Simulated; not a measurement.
**CH5BSSi: atomisation energy from a Python script**

Wanted for CH5BSSi: an atomisation energy. SMILES: BC1[SiH2]S1.

All numbers are computed with an electronic-structure code, driven from Python. Level of theory: r2SCAN0/def2-TZVP.

## Step 1: The structure

Bond lengths: B1–C2 1.577 Å, C2–Si3 1.796 Å, C2–S4 1.800 Å, Si3–S4 2.161 Å, B1–H5 1.206 Å, B1–H6 1.213 Å, C2–H7 1.083 Å, Si3–H8 1.544 Å, Si3–H9 1.483 Å. Angles (14 of 16 angles, heavy atoms first): B1–C2–Si3 111.3°, B1–C2–S4 109.7°, Si3–C2–S4 73.9°, C2–Si3–S4 53.2°, C2–S4–Si3 53.0°, B1–C2–H7 120.4°, Si3–C2–H7 114.6°, S4–C2–H7 117.9°, C2–B1–H5 120.2°, C2–B1–H6 119.6°, C2–Si3–H8 116.0°, C2–Si3–H9 117.8°, S4–Si3–H8 108.8°, S4–Si3–H9 115.7°.

No structure file is read: the coordinates are typed or built in the script.

## Step 2: The code

Contents of tae.py:

```python
"""Atomisation energy of CH5BSSi at the given geometry."""

from collections import Counter

import dft as az
from ase import Atoms


def single_point(molecule, charge=0, unpaired=0):
    calc = molecule.calculation().basis(gaussian="def2-TZVP").functional("r2scan0")
    if charge:
        calc = calc.charge(charge)
    if unpaired:
        calc = calc.spin("collinear", total=unpaired)
    return calc.run(threads=1).report["free_energy_ev"]

atoms = Atoms(["B", "C", "Si", "S", "H", "H", "H", "H", "H"], positions=[
    [0.2103, 1.2476, -0.6854],
    [-0.6574, 0.0409, -0.157],
    [0.3178, -1.0659, 0.8667],
    [-0.3397, -1.419, -1.161],
    [0.3933, 1.3919, -1.8691],
    [0.3793, 2.2197, 0.0205],
    [-1.6691, 0.2045, 0.1932],
    [1.8427, -0.8251, 0.8598],
    [-0.3887, -1.8409, 1.915],
])
system = az.Crystal.molecule_from_ase(atoms)

# Hund ground states
unpaired = {"B": 1, "C": 2, "Si": 2, "S": 2, "H": 1}
counts = Counter(site.symbol for site in system.cartesian_sites)
atom_energy = {s: single_point(az.Crystal.molecule().atom(s, (0, 0, 0)), 0, unpaired[s]) for s in counts}
whole = single_point(system, 0, 0)
for s, e in atom_energy.items():
    print(f"{s:2s} x{counts[s]}  {e:14.5f} eV")
print(f"CH5BSSi: {whole:.5f} eV")
split = sum(counts[s] * e for s, e in atom_energy.items()) - whole
print(f"atomisation energy (no zero-point term): {23.060548 * split:.1f} kcal/mol, {split / sum(counts.values()):.3f} eV an atom")
```

## Step 3: What the engine is handed

The package turns the script's settings into the engine's input (first run):

```yaml
crystal:
  periodic: [false, false, false]
  atoms:
    - { symbol: B, position_ang: [0.0, 0.0, 0.0] }
basis:
  gaussian:
    orbitals: def2-TZVP
hamiltonian:
  xc: r2scan0
magnetization:
  spin_polarized: true
  initial_magnetization: 1.0
```

## Step 4: The run

On the command line:

```console
$ python tae.py
```

Standard output:

```text
B  x1      -670.45963 eV
C  x1     -1029.51733 eV
Si x1     -7873.33412 eV
S  x1    -10832.40200 eV
H  x5       -13.60215 eV
CH5BSSi: -20504.75140 eV
atomisation energy (no zero-point term): 715.5 kcal/mol, 3.448 eV an atom
```

It took 12 s on 1 thread of Arm Neoverse V2, shared host; peak memory 0.36 GiB.

## Step 5: What changed from run to run

The engine's inputs for some of the other runs:

Run 2, against run 1:

```diff
@@ -4 +4 @@
-    - { symbol: B, position_ang: [0.0, 0.0, 0.0] }
+    - { symbol: C, position_ang: [0.0, 0.0, 0.0] }
@@ -12 +12 @@
-  initial_magnetization: 1.0
+  initial_magnetization: 2.0
```

Run 3, against run 1:

```diff
@@ -4 +4 @@
-    - { symbol: B, position_ang: [0.0, 0.0, 0.0] }
+    - { symbol: Si, position_ang: [0.0, 0.0, 0.0] }
@@ -12 +12 @@
-  initial_magnetization: 1.0
+  initial_magnetization: 2.0
```

Run 6, against run 1:

```diff
@@ -4 +4,9 @@
-    - { symbol: B, position_ang: [0.0, 0.0, 0.0] }
+    - { symbol: B, position_ang: [0.2103, 1.2476, -0.6854] }
+    - { symbol: C, position_ang: [-0.6574, 0.0409, -0.157] }
+    - { symbol: Si, position_ang: [0.3178, -1.0659, 0.8667] }
+    - { symbol: S, position_ang: [-0.3397, -1.419, -1.161] }
+    - { symbol: H, position_ang: [0.3933, 1.3919, -1.8691] }
+    - { symbol: H, position_ang: [0.3793, 2.2197, 0.0205] }
+    - { symbol: H, position_ang: [-1.6691, 0.2045, 0.1932] }
+    - { symbol: H, position_ang: [1.8427, -0.8251, 0.8598] }
+    - { symbol: H, position_ang: [-0.3887, -1.8409, 1.915] }
@@ -10,3 +17,0 @@
-magnetization:
-  spin_polarized: true
-  initial_magnetization: 1.0
```

Lines on the test bed's own set-up are left out of the output.

## Step 6: Run by run

From the records of these 6 runs:

```csv
run,system,unpaired or total moment,energy (eV),<S²>,SCF cycles,CPU time (s)
1,B,1,-670.4596,0.76,20,0.54
2,C,2,-1029.5173,2.01,12,0.42
3,Si,2,-7873.3341,2.01,12,0.75
4,S,2,-10832.4020,2.01,14,0.76
5,H,1,-13.6022,0.75,8,0.25
6,CH5BSSi,not set,-20504.7514,0.00,17,8.3
```

Totals carry meaning only in balanced differences at one level of theory.

## Step 7: Results

```
                         quantity           value
atomisation energy, no zero point  715.5 kcal/mol
                    runs compared               6
```

**Reading.** Zero-point motion and spin-orbit terms of the atoms are left out, and both would lower it. 715.5 kcal/mol from the electronic energies, without the zero-point term. The geometry is a force-field or estimated start, not a minimum of this method, and the basis set is short of its limit. All parts are taken at fixed geometry, without zero-point energy.
